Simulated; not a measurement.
# A workflow on H3NS2Sn (SMILES [NH2][SnH]1[S][S]1)

We compute the energy (singlet H3NS2Sn, wB97X/def2-SVP), then the energy (doublet HS2Sn, U-wB97X/def2-SVP), then a single-point energy (doublet HS2Sn, U-wB97X/def2-SVP) of H3NS2Sn and its partners. 

The results are computed with an electronic-structure code.

### Step 1. The structure to begin with

H3NS2Sn has 7 atoms, charge 0, and is taken as a singlet. As SMILES, `[NH2][SnH]1[S][S]1`. Geometry: relaxed at PBE0-D4/def2-TZVP.

Bond lengths: N1–Sn2 2.003 Å, Sn2–S3 2.358 Å, Sn2–S4 2.376 Å, S3–S4 2.178 Å, N1–H5 1.012 Å, N1–H6 1.012 Å, Sn2–H7 1.690 Å. Some angles: N1–Sn2–S3 115.2°, N1–Sn2–S4 120.4°, S3–Sn2–S4 54.8°, Sn2–S3–S4 63.0°, Sn2–S4–S3 62.2°, N1–Sn2–H7 112.0°, S3–Sn2–H7 122.2°, S4–Sn2–H7 121.1°, Sn2–N1–H5 114.3°, Sn2–N1–H6 112.7°.

### Step 2. The energy at wB97X/def2-SVP (core potential) (run 1)

Input file in.yaml:

```yaml
crystal:
  periodic: [false, false, false]
  atoms:
    - {symbol: "N", position_ang: [-0.858900, 1.180400, 0.033200]}
    - {symbol: Sn, position_ang: [0.658800, -0.125900, 0.009600]}
    - {symbol: S, position_ang: [0.436900, -1.947300, 1.490200]}
    - {symbol: S, position_ang: [0.292300, -2.381600, -0.639300]}
    - {symbol: H, position_ang: [-0.847300, 1.845800, -0.729000]}
    - {symbol: H, position_ang: [-1.763700, 0.727200, 0.057900]}
    - {symbol: H, position_ang: [2.143100, 0.633400, -0.268300]}
basis:
  gaussian:
    orbitals: def2-SVP
hamiltonian:
  xc: {name: wB97X}
```

The run is started by

```sh
dft run in.yaml --threads 1 --pin off --max-ram 2610MiB --events-out events.jsonl --progress --plain --runs-dir runs
```

The program printed:

```text
Warning: RAYON_NUM_THREADS=1 ignored (pool sized by the plan → 1); use --threads N
Functional definition: wB97X
  name "wB97X"
  parameter omega = 0.3/bohr
  parameter cx = 0.157706
  parameter cx1 = 0.726479
  parameter cx2 = 1.04760
  parameter cx3 = -5.70635
  parameter cx4 = 13.2794
  parameter css1 = -4.33879
  parameter css2 = 18.2308
  parameter css3 = -31.7430
  parameter css4 = 17.2901
  parameter cos1 = 2.37031
  parameter cos2 = -11.3995
  parameter cos3 = 6.58405
  parameter cos4 = -3.78132
  exchange = spin_sum(e_x_unif_sr(omega)*poly(b97_u_x, 1 - cx, cx1, cx2, cx3, cx4)) + cx*exact_x_sr(omega)
      + exact_x_lr(omega)
  correlation = spin_sum(e_c_pw_same_spin*poly(b97_u_same, 1, css1, css2, css3, css4))
      + integral(e_c_pw_opposite_spin*poly(b97_u_opposite, 1, cos1, cos2, cos3, cos4))
959 factors; integrals over basis functions are off by at most 1.3e-3 eV
275 factors; integrals over basis functions are off by at most 8.4e-6 eV
mean field evaluation 1: about -29029.0836 eV, gradient 4.4e1 eV
mean field evaluation 2: about -29028.6924 eV, gradient 4.7e1 eV
mean field evaluation 4: about -29033.5401 eV, gradient 1.5e0 eV
mean field evaluation 8: about -29033.5972 eV, gradient 4.1e-2 eV
mean field evaluation 16: about -29033.5973 eV, gradient 1.8e-4 eV
mean field -29033.59726116 eV, -1066.9650196687 hartree, gradient 9.1e-6 eV, S^2 0.000000; 0 other end points of the search recorded, 0 dependent functions left out
reference -29033.59723198 eV, -1066.9650185964 hartree; 32, 32 occupied and 59, 59 virtual orbitals, 959 factors
Total energy: -29033.59723198 eV, -1066.9650185964 hartree
```

It took 4.8 s on 1 thread of Intel Xeon 6975P-C (Granite Rapids), shared host; peak memory 0.27 GiB.

### Step 3. HS2Sn: a single-point energy at U-wB97X/def2-SVP (core potential) (run 2)

Input file job.yaml:

```yaml
crystal:
  periodic: [false, false, false]
  atoms:
    - {symbol: Sn, position_ang: [0.658800, -0.125900, 0.009600]}
    - {symbol: S, position_ang: [0.436900, -1.947300, 1.490200]}
    - {symbol: S, position_ang: [0.292300, -2.381600, -0.639300]}
    - {symbol: H, position_ang: [2.143100, 0.633400, -0.268300]}
basis:
  gaussian:
    orbitals: def2-SVP
hamiltonian:
  xc: {name: wB97X}
magnetization:
  spin_polarized: true
  initial_magnetization: 1
```

The run is started by

```sh
dft run job.yaml --threads 1 --pin off --max-ram 2610MiB --events-out events.jsonl --progress --plain --runs-dir runs
```

The program printed:

```text
Warning: RAYON_NUM_THREADS=1 ignored (pool sized by the plan → 1); use --threads N
[... 17 set-up lines as earlier in the session ...]
      + exact_x_lr(omega)
[... 1 set-up line as earlier in the session ...]
      + integral(e_c_pw_opposite_spin*poly(b97_u_opposite, 1, cos1, cos2, cos3, cos4))
711 factors; integrals over basis functions are off by at most 9.8e-4 eV
206 factors; integrals over basis functions are off by at most 6.1e-6 eV
mean field evaluation 1: about -27510.4276 eV, gradient 1.2e1 eV
mean field evaluation 2: about -27511.0705 eV, gradient 9.0e0 eV
mean field evaluation 4: about -27511.5811 eV, gradient 4.5e-1 eV
mean field evaluation 8: about -27511.5963 eV, gradient 6.6e-2 eV
mean field evaluation 16: about -27511.5965 eV, gradient 1.1e-3 eV
mean field evaluation 32: about -27510.7612 eV, gradient 6.7e0 eV
mean field -27511.59649136 eV, -1011.0325230277 hartree, gradient 4.3e-5 eV, S^2 0.756540; 2 other end points of the search recorded, 0 dependent functions left out
reference -27511.59646843 eV, -1011.0325221851 hartree; 28, 27 occupied and 39, 40 virtual orbitals, 711 factors
Total energy: -27511.59646843 eV, -1011.0325221851 hartree
```

Run time: 9 s. Hardware: 1 thread of Intel Xeon 6975P-C (Granite Rapids), shared host; peak memory 0.29 GiB.

### Step 4. HS2Sn among ghost functions: the energy at U-wB97X/def2-SVP (core potential, with ghost functions) (run 3)

Input file input.yaml:

```yaml
crystal:
  periodic: [false, false, false]
  atoms:
    - symbol: Sn
      position_ang: [0.658800, -0.125900, 0.009600]
    - symbol: S
      position_ang: [0.436900, -1.947300, 1.490200]
    - symbol: S
      position_ang: [0.292300, -2.381600, -0.639300]
    - symbol: H
      position_ang: [2.143100, 0.633400, -0.268300]
basis:
  gaussian:
    orbitals: def2-SVP
    ghost_atoms: [{symbol: N, position_ang: [-0.858900, 1.180400, 0.033200]}, {symbol: H, position_ang: [-0.847300, 1.845800, -0.729000]}, {symbol: H, position_ang: [-1.763700, 0.727200, 0.057900]}]
magnetization:
  spin_polarized: true
  initial_magnetization: 1
hamiltonian:
  xc: {name: wB97X}
```

The run is started by

```sh
dft run input.yaml --threads 1 --pin off --max-ram 2610MiB --events-out events.jsonl --progress --plain --runs-dir runs
```

The program printed:

```text
Warning: RAYON_NUM_THREADS=1 ignored (pool sized by the plan → 1); use --threads N
[... 17 set-up lines as earlier in the session ...]
      + exact_x_lr(omega)
[... 1 set-up line as earlier in the session ...]
      + integral(e_c_pw_opposite_spin*poly(b97_u_opposite, 1, cos1, cos2, cos3, cos4))
894 factors; integrals over basis functions are off by at most 9.6e-4 eV
272 factors; integrals over basis functions are off by at most 1.2e-5 eV
mean field evaluation 1: about -27510.4599 eV, gradient 1.2e1 eV
mean field evaluation 2: about -27511.1015 eV, gradient 9.1e0 eV
mean field evaluation 4: about -27511.6155 eV, gradient 4.5e-1 eV
mean field evaluation 8: about -27511.6303 eV, gradient 6.8e-2 eV
mean field evaluation 16: about -27511.6305 eV, gradient 1.1e-3 eV
mean field evaluation 32: about -27510.7824 eV, gradient 6.9e0 eV
mean field -27511.63054881 eV, -1011.0337746157 hartree, gradient 2.7e-5 eV, S^2 0.756503; 2 other end points of the search recorded, 0 dependent functions left out
reference -27511.63052383 eV, -1011.0337736976 hartree; 28, 27 occupied and 63, 64 virtual orbitals, 894 factors
Total energy: -27511.63052383 eV, -1011.0337736976 hartree
```

Run time: 13 s. Hardware: 1 thread of Intel Xeon 6975P-C (Granite Rapids), shared host; peak memory 0.39 GiB.

### Step 5. Results

| quantity | value |
| --- | --- |
| run 1, wB97X/def2-SVP: total energy | -1066.96502 Eh |
| HS2Sn: total energy | -1011.03252 Eh |
| HS2Sn: ⟨S²⟩ | 0.757 |
| HS2Sn among ghost functions: total energy | -1011.03377 Eh |
| HS2Sn among ghost functions: ⟨S²⟩ | 0.757 |
